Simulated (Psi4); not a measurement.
**TPSS/def2-SVP (core potential, ints tolerance 1e-08, sweep point 4) run of AlI (iodoaluminum)**

What is the vertical electron affinity of AlI (iodoaluminum) at TPSS/def2-SVP (core potential, ints tolerance 1e-08, sweep point 4)? 

The results are computed with Psi4 1.11.

4 further runs of the same task are left out: 4 set aside as unsound or not needed.

## Step 1: Starting point

The species is AlI (2 atoms), meant as a singlet with charge 0. SMILES: `[Al][I]`. Geometry: the measured bond length.

Bond lengths: Al1–I2 2.537 Å.

## Step 2: A single-point energy at TPSS/def2-SVP (core potential, ints tolerance 1e-08, sweep point 4)

File calc.dat:

```
memory 1600 MB

molecule molecule1 {
  Al     0.000000     0.000000     0.000000
  I      0.000000     0.000000     2.537102
  symmetry c1
}

set reference rks
set puream true
set scf_type direct
set dft_radial_points 99
set dft_spherical_points 590
set ints_tolerance 1e-08
set maxiter 60

energy("tpss/def2-SVP")
print_variables()
```

Command:

```bash
$ psi4 -n 1 calc.dat calc.out
```

calc.out:

```text
[...]
    !!!  WARNING: ECP capability is in beta. Please check occupations closely.  !!!
[...]
  Running in c1 symmetry.
[...]
  Nuclear repulsion =   67.787023725396139
[...]
  Multiplicity = 1
[...]
  Nalpha       = 19
  Nbeta        = 19
[...]
    Number of basis functions: 44
[...]
   @DF-RKS iter   1:  -539.76201207737199   -2.64919e+00   1.29551e-02 DIIS/ADIIS
[...]
   @RKS iter  10:  -539.99804213844391   -7.69660e-11   1.82574e-07 DIIS
[...]
    Orbital Energies [Eh]
    ---------------------
    Doubly Occupied:
       1A    -55.657714     2A     -6.634835     3A     -4.687743
       4A     -4.683714     5A     -4.683714     6A     -4.018937
       7A     -2.592619     8A     -2.592619     9A     -2.588601
      10A     -1.804122    11A     -1.802519    12A     -1.802519
      13A     -1.798879    14A     -1.798878    15A     -0.633988
      16A     -0.340925    17A     -0.249040    18A     -0.249040
      19A     -0.218113
[...]
  @RKS Final Energy:  -539.99804213844391
   => Energetics <=
    Nuclear Repulsion Energy =             67.7870237253961392
    One-Electron Energy =                -990.1849444284233641
    Two-Electron Energy =                 423.1326885460100016
    DFT Exchange-Correlation Energy =     -40.7328099814266267
    Empirical Dispersion Energy =           0.0000000000000000
    VV10 Nonlocal Energy =                  0.0000000000000000
    Total Energy =                       -539.9980421384439069
[...]
 Multipole Moments:
 ------------------------------------------------------------------------------------
     Multipole            Electronic (a.u.)      Nuclear  (a.u.)        Total (a.u.)
 ------------------------------------------------------------------------------------
 L = 1.  Multiply by 2.5417464519 to convert [e a0] to [Debye]
 Dipole X            :          0.0000215            0.0000000            0.0000215
 Dipole Y            :         -0.0000105            0.0000000           -0.0000105
 Dipole Z            :         29.8318779          -30.3836614           -0.5517835
 Magnitude           :                                                    0.5517835
[...]
```

Run time: 5.1 s. Hardware: 1 thread of INTEL XEON PLATINUM 8581C at 2.30GHz (Emerald Rapids), shared host; peak memory 0.49 GiB.

## Step 3: The doublet anion at the same level

File job.in:

```
memory 1.6 GB

molecule molecule1 {
  -1 2
  Al     0.000000     0.000000     0.000000
  I      0.000000     0.000000     2.537102
  symmetry c1
}

set {
  basis                def2-SVP
  reference            uks
  puream               true
  scf_type             direct
  dft_radial_points    99
  dft_spherical_points 590
  ints_tolerance       1e-08
  maxiter              150
}

energy('tpss')
```

Command:

```bash
$ psi4 job.in job.out -n 1
```

job.out:

```text
[...]
    !!!  WARNING: ECP capability is in beta. Please check occupations closely.  !!!
[...]
  Running in c1 symmetry.
[...]
  Nuclear repulsion =   67.787023725396139
[...]
  Multiplicity = 2
[...]
  Nalpha       = 20
  Nbeta        = 19
[...]
    Number of basis functions: 44
[...]
   @DF-UKS iter   1:  -539.73256805022459   -2.61975e+00   1.37353e-02 ADIIS/DIIS
[...]
   @UKS iter  11:  -540.00552817940923   -2.06228e-10   1.44797e-07 DIIS
[...]
   @S^2 Observed:                7.559267686E-01
[...]
    Orbital Energies [Eh]
    ---------------------
    Alpha Occupied:
       1A    -55.417116     2A     -6.443505     3A     -4.496375
       4A     -4.493346     5A     -4.491287     6A     -3.779488
       7A     -2.354316     8A     -2.351339     9A     -2.350170
      10A     -1.612876    11A     -1.611906    12A     -1.610204
      13A     -1.607452    14A     -1.607281    15A     -0.443776
      16A     -0.142218    17A     -0.067105    18A     -0.064020
      19A     -0.019181    20A      0.083376
    Alpha Virtual:
      21A      0.099571    22A      0.176568    23A      0.250540
      24A      0.409838    25A      0.468294    26A      0.468527
[...]
  @UKS Final Energy:  -540.00552817940923
   => Energetics <=
    Nuclear Repulsion Energy =             67.7870237253961392
    One-Electron Energy =                -997.9323454481235558
    Two-Electron Energy =                 431.0889176259047417
    DFT Exchange-Correlation Energy =     -40.9491240825865077
    Empirical Dispersion Energy =           0.0000000000000000
    VV10 Nonlocal Energy =                  0.0000000000000000
    Total Energy =                       -540.0055281794092252
[...]
 Multipole Moments:
 ------------------------------------------------------------------------------------
     Multipole            Electronic (a.u.)      Nuclear  (a.u.)        Total (a.u.)
 ------------------------------------------------------------------------------------
 L = 1.  Multiply by 2.5417464519 to convert [e a0] to [Debye]
 Dipole X            :         -0.0000186            0.0000000           -0.0000186
 Dipole Y            :         -0.0000430            0.0000000           -0.0000430
 Dipole Z            :         32.8721445          -30.3836614            2.4884831
 Magnitude           :                                                    2.4884831
[...]
```

Run time: 6.6 s. Hardware: 1 thread of INTEL XEON PLATINUM 8581C at 2.30GHz (Emerald Rapids), shared host; peak memory 0.5 GiB.

## Step 4: Summary of results

At TPSS/def2-SVP (core potential, ints tolerance 1e-08, sweep point 4):

| quantity | value |
| --- | --- |
| singlet AlI: total energy | -539.99804 Eh |
| singlet AlI: dipole moment | 1.40 D |
| singlet AlI: HOMO energy | -5.94 eV |
| singlet AlI: LUMO energy | -2.57 eV |
| singlet AlI: HOMO–LUMO gap | 3.37 eV |
| doublet anion: total energy | -540.00553 Eh |
| doublet anion: HOMO energy (highest over α and β) | 2.27 eV |
| doublet anion: LUMO energy (lowest over α and β) | 2.71 eV |
| doublet anion: ⟨S²⟩ | 0.756 |
| vertical electron affinity (to the doublet anion) | 0.204 eV |

In words: At fixed nuclei the extra electron is bound by 0.20 eV (19.7 kJ/mol). The basis has no diffuse functions, so the error can be as large as this value. The HOMO (doublet anion) lies at positive energy, 2.27 eV, as semi-local functionals often give for anions; only total energies tell whether the electron is bound.
